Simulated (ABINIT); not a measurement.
ZnH:

```
Zn H
1.0
     2.94802    0.00000    0.00000
     0.00000    2.94802    0.00000
     0.00000    0.00000    2.94802
Zn H
1 1
Direct
  0.50000 0.50000 0.50000
  0.00000 0.00000 0.00000
```

The cell was built by a generator and needn't be a form met in nature.

* Program: ABINIT 10.8.3 (patched build)
* Task: relaxation of cell and atoms
* Functional: LDA-Teter
* Potentials or basis: JTH PAW LDA v2.0
* Cutoff: 680 eV
* k mesh: 7 × 7 × 7
* Occupations: fermi-dirac, width 0.05 eV
* Spin: no spin polarisation

At the start: pressure -13.9 GPa; volume 12.81 Å³/atom.

Q: How do energy, volume and symmetry change on relaxing?

A: Over 7 steps the energy falls by 224.5 meV/atom and the volume is 9.01 Å³/atom (-29.6 %); space group Pm-3m (No. 221, to 0.05 Å).

The path:
```
step  energy change (eV)  largest force (eV/Å)  pressure (GPa)  volume (Å³)
   1              0.0000                0.0000          -13.92        25.62
   2             -0.0919                0.0000          -13.42        24.54
   3             -0.0334                0.0000           41.51        13.81
   4             -0.3966                0.0000           -7.33        20.15
   5             -0.4428                0.0000           -2.76        18.72
   6             -0.4489                0.0000            0.21        17.98
   7             -0.4489                0.0000            0.00        18.03
```

Final structure:
```cif
data_structure
_symmetry_space_group_name_H-M 'P 1'
_symmetry_Int_Tables_number 1
_cell_length_a 2.6220
_cell_length_b 2.6220
_cell_length_c 2.6220
_cell_angle_alpha 90.000
_cell_angle_beta 90.000
_cell_angle_gamma 90.000
_cell_volume 18.03
loop_
_atom_site_label
_atom_site_type_symbol
_atom_site_fract_x
_atom_site_fract_y
_atom_site_fract_z
_atom_site_occupancy
Zn1 Zn 0.50000 0.50000 0.50000 1
H1 H 0.00000 0.00000 0.00000 1
```

Caveat: the volume moved by over 15 %; the atomic spheres overlap.

Run time: the LDA-Teter cell relaxation behind this (2 atoms in its input) took 64 s of wall time on one thread of Intel Xeon 6975P-C (Granite Rapids). Command: `abinit run.abi > log 2>&1`. The host was shared with other jobs.
